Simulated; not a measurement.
# Ga3Pt2: from a guess to a relaxed structure, part 2 of 3

Aim: relax a trial structure of Ga3Pt2 and see where it ends.

DFT PBE, scalar-relativistic, plane waves, PAW.

**3. A loose first relaxation**

input.yaml reads:

```yaml
crystal:
  lattice:
    - [4.13778761, 0.0, 0.0]
    - [0.0, 4.13778761, 0.0]
    - [0.0, 0.0, 5.37304853]
  atoms:
    - { symbol: Ga, position: [0.0, 0.5, 0.95697725] }
    - { symbol: Ga, position: [0.5, 0.0, 0.95697725] }
    - { symbol: Ga, position: [0.5, 0.5, 0.57903943] }
    - { symbol: Pt, position: [0.0, 0.0, 0.82838749] }
    - { symbol: Pt, position: [0.5, 0.5, 0.98719805] }
basis:
  ecutwfc: 420
kpoints:
  mp_grid: { grid: [4, 4, 4] }
hamiltonian:
  xc: pbe
scf:
  occupations: { method: gaussian, width: 0.1 }
  lower_state_search: "off"
output:
  forces: true
  stress: true
  eigenvalues: true
relax:
  adjacent_minimum: "off"
  f_tol: 0.04
  max_steps: 70
  cell: { stress_tol: 0.4 }
```

Command:

```console
$ dft run input.yaml --threads 1 --pin off --max-ram 2560MiB --backend cpu --events-out ev --progress --plain --runs-dir out
```

What it wrote:

```text
Warning: RAYON_NUM_THREADS=1 ignored (pool sized by the plan → 1); use --threads N
Engine: dft, x86_64-unknown-linux-gnu
Pseudopotentials: kind: paw
Pseudopotential: Ga, paw, valence charge 13, recommended cutoff 420 eV (normal), Ga.paw
Pseudopotential: Pt, paw, valence charge 18, recommended cutoff 420 eV (normal), Pt.paw
Functional definition: PBE
  parameter kappa = 0.804
  parameter beta = 0.06672455060314922
  exchange = pbe_x(kappa = kappa, mu = beta*pi^2/3)
  correlation = pbe_c(beta = beta)
Crystal: 5 atoms, lattice volume = 91.994 Å³
Basis set: ecut = 420 eV, 1801 PW (Γ), exchange–correlation on 60×60×72 points (8 copies of the dense FFT grid, shifted against one another)
Bands: 45, of which v1, the nominal top of the filled ones, is band 38 counted from 1 (37 counted from 0)
Symmetry: 8 space group operations
Space group: P4mm (ITA 99), of the structure as read, at distance tolerance 4.5e-5 Å
k-points: 18 of 64 (time reversal used)
Non-local potential: Ga, projectors of the file, l = 0: 2, l = 1: 2, l = 2: 3, l = 3: 1
Non-local potential: Pt, projectors of the file, l = 0: 3, l = 1: 2, l = 2: 2, l = 3: 1
PAW form: soft (Blöchl's): semilocal exchange-correlation on the pseudo side does not see the compensation charge
PAW one-centre angular grid: Ga, 590 points (default); XC on 64 Gauss nodes
PAW one-centre angular grid: Pt, 590 points (default); XC on 64 Gauss nodes
Initial density: superposition of atomic densities (neutral atoms: chi_scale 0, normalization atom), corrected by the library's trained network
Initial wavefunctions: pseudopotential atomic-orbital guess
Functional: x = pbe(κ = 0.804, μ = 0.2195149727645171), c = pbe(β = 0.06672455060314922)
SCF iter   1: F=—  HF=-36386.124710 eV  |F-HF|=—  |Δ(HF+E_count)|=         —  Δρ=6.80e-3  dr2=7.89e-2  ethr=1.77e-3  ⟨swp⟩=6.6  Hψ=3086  notcnv=0  defer=2
preconditioner: auto → LDOS  [metal: Δε(μ)=0.074 eV  Ē_g=14.737 eV  σ=0.100 eV  W_gap=0.37  n_scr=28 (ndim 8)  ℏωp=29.7 eV  f_vac=0.148  D(μ)=3.79/eV (n_scr^D=28)  β→1.0]
SCF iter   2: F=—  HF=-36386.117041 eV  |F-HF|=—  |Δ(HF+E_count)|=   7.67e-3  Δρ=3.95e-3  dr2=2.01e-2  ethr=1.05e-4  ⟨swp⟩=2.4  Hψ=1552  notcnv=0  defer=31
SCF iter   3: F=—  HF=-36386.113375 eV  |F-HF|=—  |Δ(HF+E_count)|=   3.67e-3  Δρ=2.01e-3  dr2=9.20e-3  ethr=2.68e-5  ⟨swp⟩=2.0  Hψ=1392  notcnv=0  defer=31
SCF iter   4: F=—  HF=-36386.111733 eV  |F-HF|=—  |Δ(HF+E_count)|=   1.64e-3  Δρ=9.48e-4  dr2=2.38e-3  ethr=1.23e-5  ⟨swp⟩=2.0  Hψ=1288  notcnv=0  defer=31
SCF iter   5: F=—  HF=-36386.111173 eV  |F-HF|=—  |Δ(HF+E_count)|=   5.60e-4  Δρ=3.66e-4  dr2=2.16e-4  ethr=3.18e-6  ⟨swp⟩=2.0  Hψ=1310  notcnv=0  defer=31
SCF iter   6: F=—  HF=-36386.111100 eV  |F-HF|=—  |Δ(HF+E_count)|=   7.26e-5  Δρ=1.07e-4  dr2=1.67e-5  ethr=2.88e-7  ⟨swp⟩=2.0  Hψ=1300  notcnv=0  defer=31
SCF iter   7: F=—  HF=-36386.111057 eV  |F-HF|=—  |Δ(HF+E_count)|=   4.33e-5  Δρ=3.67e-5  dr2=2.08e-6  ethr=2.23e-8  ⟨swp⟩=2.6  Hψ=1206  notcnv=0  defer=30
SCF iter   8: F=—  HF=-36386.111058 eV  |F-HF|=—  |Δ(HF+E_count)|=   9.87e-7  Δρ=1.52e-5  dr2=3.91e-7  ethr=2.77e-9  ⟨swp⟩=2.0  Hψ=1041  notcnv=0  defer=30
SCF iter   9: F=-36386.111058 eV  HF=-36386.111058 eV  |F-HF|=5.85e-8  |Δ(HF+E_count)|=   6.24e-9  Δρ=6.58e-6  dr2=8.21e-8  ethr=1.33e-10  ⟨swp⟩=10.4  Hψ=3794  notcnv=0
SCF 1 converged in 9 iterations: F = -36386.111058 eV  dr2 = 8.21e-8
relax step   1: F+E_penalty+E_count = -36386.11105773 eV  Δ(F+E_penalty+E_count) = +0.000e0 eV  max|allowed force component| = 7.650e0 eV/Å  Δτ_max = 0.0000 Å  P = +78.541 GPa  Ω = 91.994 Å³  (9 SCF iters, dr2 threshold 1.00e-7 eV, accepted)
Crystal: 5 atoms, lattice volume = 101.780 Å³
Basis set: ecut = 420 eV, 2011 PW (Γ), exchange–correlation on 60×60×72 points (8 copies of the dense FFT grid, shifted against one another)
Initial density: handed on by an earlier stage of this run
Initial wavefunctions: those handed on with the density
iter 1 solved again at ethr=1.14e-4 eV; its pass at ethr=3.10e-3 eV (dr2=8.55e-2 eV) is discarded
SCF iter   1: F=—  HF=-36391.772705 eV  |F-HF|=—  |Δ(HF+E_count)|=         —  Δρ=1.17e-2  dr2=8.57e-2  ethr=1.14e-4  ⟨swp⟩=1.9  Hψ=4576  notcnv=0
preconditioner: auto → LDOS  [metal: Δε(μ)=0.040 eV  Ē_g=13.801 eV  σ=0.100 eV  W_gap=0.22  n_scr=28 (ndim 8)  ℏωp=28.3 eV  f_vac=0.152  D(μ)=3.04/eV (n_scr^D=20)  β→1.0]
SCF iter   2: F=—  HF=-36391.770980 eV  |F-HF|=—  |Δ(HF+E_count)|=   1.73e-3  Δρ=5.01e-3  dr2=3.64e-2  ethr=1.14e-4  ⟨swp⟩=2.0  Hψ=1579  notcnv=0
SCF iter   3: F=—  HF=-36391.761641 eV  |F-HF|=—  |Δ(HF+E_count)|=   9.34e-3  Δρ=2.14e-3  dr2=7.62e-3  ethr=4.85e-5  ⟨swp⟩=2.0  Hψ=1556  notcnv=0  defer=3
SCF iter   4: F=—  HF=-36391.759465 eV  |F-HF|=—  |Δ(HF+E_count)|=   2.18e-3  Δρ=5.73e-4  dr2=7.86e-4  ethr=1.02e-5  ⟨swp⟩=2.0  Hψ=1422  notcnv=0  defer=3
SCF iter   5: F=—  HF=-36391.759385 eV  |F-HF|=—  |Δ(HF+E_count)|=   8.01e-5  Δρ=2.98e-4  dr2=8.85e-5  ethr=1.05e-6  ⟨swp⟩=2.0  Hψ=1366  notcnv=0  defer=3
SCF iter   6: F=—  HF=-36391.759288 eV  |F-HF|=—  |Δ(HF+E_count)|=   9.66e-5  Δρ=9.00e-5  dr2=1.77e-5  ethr=1.18e-7  ⟨swp⟩=2.0  Hψ=1338  notcnv=0  defer=3
SCF iter   7: F=—  HF=-36391.759288 eV  |F-HF|=—  |Δ(HF+E_count)|=   7.19e-7  Δρ=3.09e-5  dr2=1.69e-6  ethr=2.35e-8  ⟨swp⟩=2.3  Hψ=1148  notcnv=0  defer=3
SCF iter   8: F=-36391.759288 eV  HF=-36391.759288 eV  |F-HF|=1.21e-7  |Δ(HF+E_count)|=   1.34e-7  Δρ=1.02e-5  dr2=1.81e-7  ethr=6.67e-10  ⟨swp⟩=8.7  Hψ=3876  notcnv=0
SCF 2 converged in 8 iterations: F = -36391.759288 eV  dr2 = 1.81e-7
relax step   2: F+E_penalty+E_count = -36391.75928774 eV  Δ(F+E_penalty+E_count) = -5.648e0 eV  max|allowed force component| = 4.169e0 eV/Å  Δτ_max = 0.0871 Å  P = +36.431 GPa  Ω = 101.780 Å³  energy of the carried Pulay correction = -6.120e-3 eV  (8 SCF iters, dr2 threshold 5.00e-7 eV, accepted)
Crystal: 5 atoms, lattice volume = 107.124 Å³
Basis set: ecut = 420 eV, 2129 PW (Γ), exchange–correlation on 60×60×72 points (8 copies of the dense FFT grid, shifted against one another)
iter 1 solved again at ethr=2.28e-4 eV; its pass at ethr=3.10e-3 eV (dr2=1.71e-1 eV) is discarded
SCF iter   1: F=—  HF=-36394.642801 eV  |F-HF|=—  |Δ(HF+E_count)|=         —  Δρ=1.67e-2  dr2=1.71e-1  ethr=2.28e-4  ⟨swp⟩=2.0  Hψ=4947  notcnv=0
preconditioner: auto → LDOS  [insulator: Δε(μ)=0.168 eV  Ē_g=13.213 eV  σ=0.100 eV  W_gap=0.76  n_scr=28 (ndim 8)  ℏωp=27.6 eV  f_vac=0.136  D(μ)=1.56/eV (n_scr^D=6)  ε∞_Penn≈5.3  β→1.0]
SCF iter   2: F=—  HF=-36394.649586 eV  |F-HF|=—  |Δ(HF+E_count)|=   6.78e-3  Δρ=9.08e-3  dr2=1.58e-1  ethr=2.28e-4  ⟨swp⟩=2.1  Hψ=1571  notcnv=0
SCF iter   3: F=—  HF=-36394.605831 eV  |F-HF|=—  |Δ(HF+E_count)|=   4.38e-2  Δρ=2.27e-3  dr2=7.10e-3  ethr=2.11e-4  ⟨swp⟩=2.5  Hψ=1643  notcnv=0  defer=31
SCF iter   4: F=—  HF=-36394.604444 eV  |F-HF|=—  |Δ(HF+E_count)|=   1.39e-3  Δρ=5.57e-4  dr2=3.28e-4  ethr=9.47e-6  ⟨swp⟩=2.0  Hψ=1346  notcnv=0  defer=31
SCF iter   5: F=—  HF=-36394.604425 eV  |F-HF|=—  |Δ(HF+E_count)|=   1.96e-5  Δρ=1.33e-4  dr2=2.40e-5  ethr=4.37e-7  ⟨swp⟩=2.0  Hψ=1434  notcnv=0  defer=31
SCF iter   6: F=—  HF=-36394.604424 eV  |F-HF|=—  |Δ(HF+E_count)|=   3.50e-7  Δρ=4.18e-5  dr2=2.06e-6  ethr=3.20e-8  ⟨swp⟩=2.0  Hψ=1319  notcnv=0  defer=31
SCF iter   7: F=-36394.604425 eV  HF=-36394.604425 eV  |F-HF|=6.04e-8  |Δ(HF+E_count)|=   1.04e-6  Δρ=1.63e-5  dr2=3.16e-7  ethr=6.67e-10  ⟨swp⟩=10.2  Hψ=4316  notcnv=0
SCF 3 converged in 7 iterations: F = -36394.604425 eV  dr2 = 3.16e-7
relax step   3: F+E_penalty+E_count = -36394.60442529 eV  Δ(F+E_penalty+E_count) = -2.845e0 eV  max|allowed force component| = 2.675e0 eV/Å  Δτ_max = 0.1947 Å  P = +13.293 GPa  Ω = 107.124 Å³  energy of the carried Pulay correction = -9.211e-3 eV  (7 SCF iters, dr2 threshold 5.00e-7 eV, accepted)
[... from here on, the SCF cycles and remarks between the steps are left out ...]
relax step   4: F+E_penalty+E_count = -36395.49294137 eV  Δ(F+E_penalty+E_count) = -8.885e-1 eV  max|allowed force component| = 9.360e-1 eV/Å  Δτ_max = 0.1947 Å  P = +4.091 GPa  Ω = 108.971 Å³  energy of the carried Pulay correction = -1.024e-2 eV  (8 SCF iters, dr2 threshold 5.00e-7 eV, accepted)
relax step   5: F+E_penalty+E_count = -36395.60570184 eV  Δ(F+E_penalty+E_count) = -1.128e-1 eV  max|allowed force component| = 7.609e-1 eV/Å  Δτ_max = 0.1511 Å  P = +0.776 GPa  Ω = 109.115 Å³  energy of the carried Pulay correction = -1.032e-2 eV  (8 SCF iters, dr2 threshold 5.00e-7 eV, accepted)
relax step   6: F+E_penalty+E_count = -36395.68531098 eV  Δ(F+E_penalty+E_count) = -7.961e-2 eV  max|allowed force component| = 2.124e-1 eV/Å  Δτ_max = 0.1297 Å  P = -0.956 GPa  Ω = 108.767 Å³  energy of the carried Pulay correction = -1.013e-2 eV  (7 SCF iters, dr2 threshold 5.00e-7 eV, accepted)
relax step   7: F+E_penalty+E_count = -36395.81139618 eV  Δ(F+E_penalty+E_count) = -1.261e-1 eV  max|allowed force component| = 1.938e-1 eV/Å  Δτ_max = 0.1256 Å  P = -2.414 GPa  Ω = 107.929 Å³  energy of the carried Pulay correction = -9.661e-3 eV  (8 SCF iters, dr2 threshold 5.00e-7 eV, accepted)
relax step   8: F+E_penalty+E_count = -36395.79366884 eV  Δ(F+E_penalty+E_count) = +1.773e-2 eV  max|allowed force component| = 1.059e0 eV/Å  Δτ_max = 0.1958 Å  P = -5.820 GPa  Ω = 106.706 Å³  energy of the carried Pulay correction = -8.975e-3 eV  (8 SCF iters, dr2 threshold 5.00e-7 eV, rejected (line search))
relax step   9: F+E_penalty+E_count = -36395.91466632 eV  Δ(F+E_penalty+E_count) = -1.033e-1 eV  max|allowed force component| = 4.744e-1 eV/Å  Δτ_max = 0.0271 Å  P = -2.083 GPa  Ω = 106.991 Å³  energy of the carried Pulay correction = -9.135e-3 eV  (9 SCF iters, accepted)
relax step  10: F+E_penalty+E_count = -36396.04010933 eV  Δ(F+E_penalty+E_count) = -1.254e-1 eV  max|allowed force component| = 2.760e-1 eV/Å  Δτ_max = 0.0565 Å  P = -1.794 GPa  Ω = 105.274 Å³  energy of the carried Pulay correction = -8.160e-3 eV  (6 SCF iters, dr2 threshold 5.00e-7 eV, accepted)
relax step  11: F+E_penalty+E_count = -36396.15459073 eV  Δ(F+E_penalty+E_count) = -1.145e-1 eV  max|allowed force component| = 1.386e-1 eV/Å  Δτ_max = 0.0473 Å  P = -0.457 GPa  Ω = 102.826 Å³  energy of the carried Pulay correction = -6.739e-3 eV  (6 SCF iters, dr2 threshold 5.00e-7 eV, accepted)
relax step  12: F+E_penalty+E_count = -36396.19571088 eV  Δ(F+E_penalty+E_count) = -4.112e-2 eV  max|allowed force component| = 1.414e-1 eV/Å  Δτ_max = 0.0301 Å  P = +0.067 GPa  Ω = 101.359 Å³  energy of the carried Pulay correction = -5.870e-3 eV  (7 SCF iters, dr2 threshold 5.00e-7 eV, accepted)
relax step  13: F+E_penalty+E_count = -36396.28750394 eV  Δ(F+E_penalty+E_count) = -9.179e-2 eV  max|allowed force component| = 3.243e-1 eV/Å  Δτ_max = 0.0547 Å  P = +0.253 GPa  Ω = 98.918 Å³  energy of the carried Pulay correction = -4.395e-3 eV  (7 SCF iters, dr2 threshold 5.00e-7 eV, accepted)
relax step  14: F+E_penalty+E_count = -36396.30988690 eV  Δ(F+E_penalty+E_count) = -2.238e-2 eV  max|allowed force component| = 1.346e-1 eV/Å  Δτ_max = 0.0684 Å  P = -0.462 GPa  Ω = 99.474 Å³  energy of the carried Pulay correction = -4.735e-3 eV  (7 SCF iters, dr2 threshold 5.00e-7 eV, accepted)
relax step  15: F+E_penalty+E_count = -36396.31326963 eV  Δ(F+E_penalty+E_count) = -3.383e-3 eV  max|allowed force component| = 4.048e-2 eV/Å  Δτ_max = 0.0255 Å  P = +0.038 GPa  Ω = 98.748 Å³  energy of the carried Pulay correction = -4.291e-3 eV  (7 SCF iters, dr2 threshold 5.00e-7 eV, accepted)
relax step  16: F+E_penalty+E_count = -36396.31343432 eV  Δ(F+E_penalty+E_count) = -1.647e-4 eV  max|allowed force component| = 1.344e-2 eV/Å  Δτ_max = 0.0080 Å  P = +0.026 GPa  Ω = 98.929 Å³  energy of the carried Pulay correction = -4.402e-3 eV  (6 SCF iters, dr2 threshold 1.02e-7 eV, accepted)
relax step  17: F+E_penalty+E_count = -36396.36837679 eV  Δ(F+E_penalty+E_count) = -5.494e-2 eV  max|allowed force component| = 1.175e-2 eV/Å  Δτ_max = 0.0000 Å  P = +0.911 GPa  Ω = 98.929 Å³  stress off target by 2.52e0 GPa  SCF on the basis re-selected at this cell (its energy is not comparable with the rows above)  (8 SCF iters)
relax step  18: F+E_penalty+E_count = -36396.39895512 eV  Δ(F+E_penalty+E_count) = -3.058e-2 eV  max|allowed force component| = 1.503e-1 eV/Å  Δτ_max = 0.0351 Å  P = +1.003 GPa  Ω = 98.113 Å³  energy of the carried Pulay correction = +2.943e-4 eV  (7 SCF iters, dr2 threshold 5.00e-7 eV, accepted)
relax step  19: F+E_penalty+E_count = -36396.40629675 eV  Δ(F+E_penalty+E_count) = -7.342e-3 eV  max|allowed force component| = 4.785e-2 eV/Å  Δτ_max = 0.0329 Å  P = -0.303 GPa  Ω = 100.704 Å³  energy of the carried Pulay correction = -7.369e-4 eV  (7 SCF iters, dr2 threshold 5.00e-7 eV, accepted)
relax step  20: F+E_penalty+E_count = -36396.40743343 eV  Δ(F+E_penalty+E_count) = -1.137e-3 eV  max|allowed force component| = 1.441e-2 eV/Å  Δτ_max = 0.0117 Å  P = -0.040 GPa  Ω = 100.187 Å³  energy of the carried Pulay correction = -5.181e-4 eV  (5 SCF iters, dr2 threshold 4.47e-7 eV, accepted)
iter 1 solved again at ethr=3.16e-7 eV; its pass at ethr=3.10e-3 eV (dr2=2.37e-4 eV) is discarded
SCF iter   1: F=—  HF=-36396.405151 eV  |F-HF|=—  |Δ(HF+E_count)|=         —  Δρ=4.40e-4  dr2=6.47e-6  ethr=3.16e-7  ⟨swp⟩=3.9  Hψ=5129  notcnv=0
preconditioner: auto → LDOS  [insulator: Δε(μ)=0.157 eV  Ē_g=13.161 eV  σ=0.100 eV  W_gap=0.54  n_scr=36 (ndim 8)  ℏωp=28.5 eV  f_vac=0.069  D(μ)=2.19/eV (n_scr^D=16)  ε∞_Penn≈5.7  β→1.0]
SCF iter   2: F=—  HF=-36396.407818 eV  |F-HF|=—  |Δ(HF+E_count)|=   2.67e-3  Δρ=3.34e-5  dr2=1.66e-6  ethr=8.63e-9  ⟨swp⟩=2.9  Hψ=1428  notcnv=0
SCF iter   3: F=—  HF=-36396.407817 eV  |F-HF|=—  |Δ(HF+E_count)|=   8.79e-7  Δρ=2.13e-5  dr2=3.46e-7  ethr=2.22e-9  ⟨swp⟩=2.0  Hψ=1345  notcnv=0
SCF iter   4: F=—  HF=-36396.407817 eV  |F-HF|=—  |Δ(HF+E_count)|=   5.92e-7  Δρ=4.95e-6  dr2=2.60e-8  ethr=4.61e-10  ⟨swp⟩=2.0  Hψ=1342  notcnv=0
SCF iter   5: F=—  HF=-36396.407818 eV  |F-HF|=—  |Δ(HF+E_count)|=   1.15e-7  Δρ=3.15e-6  dr2=1.97e-8  ethr=3.46e-11  ⟨swp⟩=2.0  Hψ=1452  notcnv=0
SCF iter   6: F=-36396.407818 eV  HF=-36396.407818 eV  |F-HF|=3.49e-10  |Δ(HF+E_count)|=  6.26e-10  Δρ=5.50e-7  dr2=4.16e-10  ethr=4.27e-12  ⟨swp⟩=3.1  Hψ=3526  notcnv=0
SCF 21 converged in 6 iterations: F = -36396.407818 eV  dr2 = 4.16e-10
relax step  21: F+E_penalty+E_count = -36396.40781759 eV  Δ(F+E_penalty+E_count) = -3.842e-4 eV  max|allowed force component| = 1.462e-2 eV/Å  Δτ_max = 0.0000 Å  P = -0.047 GPa  Ω = 100.187 Å³  stress off target by 8.19e-2 GPa  SCF on the basis re-selected at this cell (its energy is not comparable with the rows above)  (6 SCF iters)
basis re-selected at this cell: Δ(F+E_penalty+E_count) = -3.842e-4 eV, ΔP = -0.007 GPa vs the last step (what re-selecting the basis moved, of the pressure what is left beyond the Pulay correction that the steps carried, after the strain that the cell walked since its last selection, with what the two solves' SCF thresholds leave and, on support functions, any second-order correction that the steps lacked; it is no measure of the basis error at this ecutwfc). This SCF's stress stands 8.19e-2 GPa from its target on what of the cell is left free (relax.cell.stress_tol is 4.00e-1 GPa) and its largest allowed force component is 1.46e-2 eV/Å (relax.f_tol is 4.00e-2 eV/Å): within both
SCF converged after 6 iterations
Free energy (F): -36396.407818 eV
Harris-Foulkes:  -36396.407818 eV  (|F-HF|=3.49e-10)
Internal energy: -36396.396879 eV  (E = F + TS)
E sigma→0 (E₀):  -36396.402348 eV
Entropy (-TS):   -0.010939 eV (-2.188 meV/atom)
Fermi energy:    11.825554 eV
--- Per-component energies (eV) ---
  E_band       = -703.197558
  E_kinetic    = 1623.761932
  E_local      = -10850.957818  (includes V_loc(G=0)·N_el)
  E_nonlocal   = 1673.381539
  E_hartree    = 4720.582676
  E_xc         = -730.598974
  E_vxc        = -778.991451  (∫ρ·V_xc dr)
  E_paw        = -24874.565329  (= ΣΔE_a)
  E_vpaw       = -1811.557958  (= ΣTr[D̂ρ^β])
  E_aug_tail   = 0.000076  (compensation charges beyond the density's cutoff)
  E_ewald      = -7958.000980
  E_smearing   = -0.010939  (= −TS)
  E_closure    = -0.000000  (closes the sum)
  Σ components = -36396.407818   (vs F -36396.407818, Δ=0.00e0)
--- Forces (eV/Å), atoms counted from 1 ---
  atom   1  Ga     0.00000000    -0.00000000    -0.00786564
  atom   2  Ga    -0.00000000     0.00000000    -0.00786564
  atom   3  Ga    -0.00000000     0.00000000    -0.00040880
  atom   4  Pt    -0.00000000     0.00000000     0.01461624
  atom   5  Pt    -0.00000000     0.00000000     0.00152994
  max |Σ_I F_I| component: 6.09e-6 eV/Å
--- Stress (GPa, compression-positive) ---
       -0.081930      -0.000000      -0.000000
       -0.000000      -0.081930      -0.000000
       -0.000000      -0.000000       0.022973
  P = ⅓ Tr σ = -0.0470 GPa (-0.470 kbar)
--- Band table (eV; the first three rows and the last of 18) ---
  k-point 0: bands = ["-86.6527", "-86.5287", "-40.9337", "-40.9017", "-40.9017", "-40.9002", "-40.7024", "-40.7024", "-3.5695", "-3.4936", "-3.3536", "-3.3155", "-3.3155", "-3.1331", "-3.1331", "-3.0994", "-3.0770", "-2.9889", "-2.9510", "-2.9468", "-2.9335", "-2.9335", "-2.9306", "0.9401", "4.7855", "6.9674", "7.0504", "7.4445", "7.4445", "7.8198", "8.2811", "8.8604", "8.8604", "8.9030", "9.1057", "9.4009", "12.0931", "12.0931", "14.0543", "15.0451", "16.6046", "16.6046", "16.8408", "17.2899", "19.7009"]
  k-point 1: bands = ["-86.6527", "-86.5287", "-40.9337", "-40.9017", "-40.9017", "-40.9002", "-40.7024", "-40.7024", "-3.5695", "-3.4913", "-3.3529", "-3.3166", "-3.3166", "-3.1339", "-3.1339", "-3.0990", "-3.0766", "-2.9903", "-2.9510", "-2.9476", "-2.9312", "-2.9312", "-2.9306", "1.0219", "4.3079", "6.9916", "7.3308", "7.4767", "7.4767", "7.7829", "8.3612", "8.7307", "8.7307", "8.9042", "9.3994", "9.7398", "12.4786", "12.4786", "14.0881", "14.1585", "15.7540", "15.8182", "15.8182", "17.6378", "19.6922"]
  k-point 2: bands = ["-86.6527", "-86.5287", "-40.9337", "-40.9017", "-40.9017", "-40.9002", "-40.7024", "-40.7024", "-3.5694", "-3.4890", "-3.3523", "-3.3178", "-3.3178", "-3.1346", "-3.1346", "-3.0985", "-3.0762", "-2.9917", "-2.9511", "-2.9485", "-2.9306", "-2.9290", "-2.9290", "1.1148", "3.9249", "7.0182", "7.5002", "7.5135", "7.5135", "7.7438", "8.3324", "8.6069", "8.6069", "8.9054", "9.3978", "11.2091", "12.3358", "12.9937", "12.9937", "14.1220", "15.0352", "15.0352", "15.4478", "17.7183", "19.6788"]
  k-point 17: bands = ["-86.6526", "-86.5287", "-40.9331", "-40.9051", "-40.9051", "-40.8997", "-40.7056", "-40.7056", "-3.4238", "-3.4238", "-3.3542", "-3.3433", "-3.2410", "-3.2410", "-3.1257", "-3.1179", "-3.0662", "-3.0662", "-2.9692", "-2.9666", "-2.9355", "-2.9355", "-2.9095", "4.9871", "4.9871", "5.2760", "6.2251", "6.3942", "8.0304", "8.0304", "8.8097", "9.2438", "9.4503", "9.7376", "9.7509", "9.7509", "9.8162", "10.7876", "11.0336", "11.0336", "13.3693", "14.8598", "16.9443", "17.2718", "17.2718"]
--- Relaxed structure (19 steps of the walk, 18 accepted, 2 SCFs on fresh bases) ---
  F+E_penalty+E_count = -36396.40781759 eV   max|allowed force component| = 1.462e-2 eV/Å   (the final SCF, on the basis selected at the relaxed cell)
  cell:  # Å, volume = 100.1866 Å³
    - [3.882798745414736, -7.061272217111762e-34, 1.0150578812098159e-31]
    - [-7.061272217111762e-34, 3.882798745414736, 0.0]
    - [1.3180848730172778e-31, 0.0, 6.64538417744898]
  atoms:
    - { symbol: Ga, position: [-9.772106012567912e-33, 0.5, 0.9436789305336997] }
    - { symbol: Ga, position: [0.5, -1.0691058840368787e-50, 0.9436789305336997] }
    - { symbol: Ga, position: [0.5, 0.5, 0.5525063569255806] }
    - { symbol: Pt, position: [9.788396734665552e-33, 0.0, 0.6904491356366739] }
    - { symbol: Pt, position: [0.5, 0.5, 1.1782661163703463] }
```

Run time: 3.4 min. Hardware: 1 thread of Intel Xeon Platinum 8259CL at 2.50GHz (Skylake/Cascade Lake), shared host; peak memory 0.41 GiB.

Step by step:

| step | energy from step 1 (eV/cell) | largest force component (eV/Å) | pressure (GPa) | volume (Å³) |
| --- | --- | --- | --- | --- |
| 1 | 0.0000 | 7.6496 | 78.54 | 91.99 |
| 2 | -5.6482 | 4.1694 | 36.43 | 101.78 |
| 3 | -8.4934 | 2.6749 | 13.29 | 107.12 |
| 4 | -9.3819 | 0.9359 | 4.09 | 108.97 |
| 5 | -9.4946 | 0.7609 | 0.78 | 109.12 |
| 6 | -9.5743 | 0.2124 | -0.96 | 108.77 |
| 7 | -9.7003 | 0.1938 | -2.41 | 107.93 |
| 8 | -9.6826 | 1.0590 | -5.82 | 106.71 |
| 9 | -9.8036 | 0.4744 | -2.08 | 106.99 |
| 10 | -9.9291 | 0.2760 | -1.79 | 105.27 |
| 11 | -10.0435 | 0.1386 | -0.46 | 102.83 |
| 12 | -10.0847 | 0.1414 | 0.07 | 101.36 |
| 13 | -10.1764 | 0.3243 | 0.25 | 98.92 |
| 14 | -10.1988 | 0.1346 | -0.46 | 99.47 |
| 15 | -10.2022 | 0.0405 | 0.04 | 98.75 |
| 16 | -10.2024 | 0.0134 | 0.03 | 98.93 |
| 17 | -10.2573 | 0.0118 | 0.91 | 98.93 |
| 18 | -10.2879 | 0.1503 | 1.00 | 98.11 |
| 19 | -10.2952 | 0.0478 | -0.30 | 100.70 |
| 20 | -10.2964 | 0.0144 | -0.04 | 100.19 |
| 21 | -10.2968 | 0.0146 | -0.05 | 100.19 |

Step 1 is the start. Steps 17, 21 each repeat the geometry before them on a plane-wave basis chosen anew, so the energy can jump there without any move. Step 8 was tried and not accepted.

|  | before | after | change |
| --- | --- | --- | --- |
| a (Å) | 4.138 | 3.883 | -6.2 % |
| b (Å) | 4.138 | 3.883 | -6.2 % |
| c (Å) | 5.373 | 6.645 | +23.7 % |
| volume (Å³/atom) | 18.40 | 20.04 | +8.9 % |
| shortest distance (Å) | 2.075 | 2.487 | +19.8 % |
| space group (0.01 Å) | P4mm | P4mm | same |

The run keeps the 8 symmetry operations of the start, so it could not have lowered the symmetry.

(Continued in part 3 of 3.)
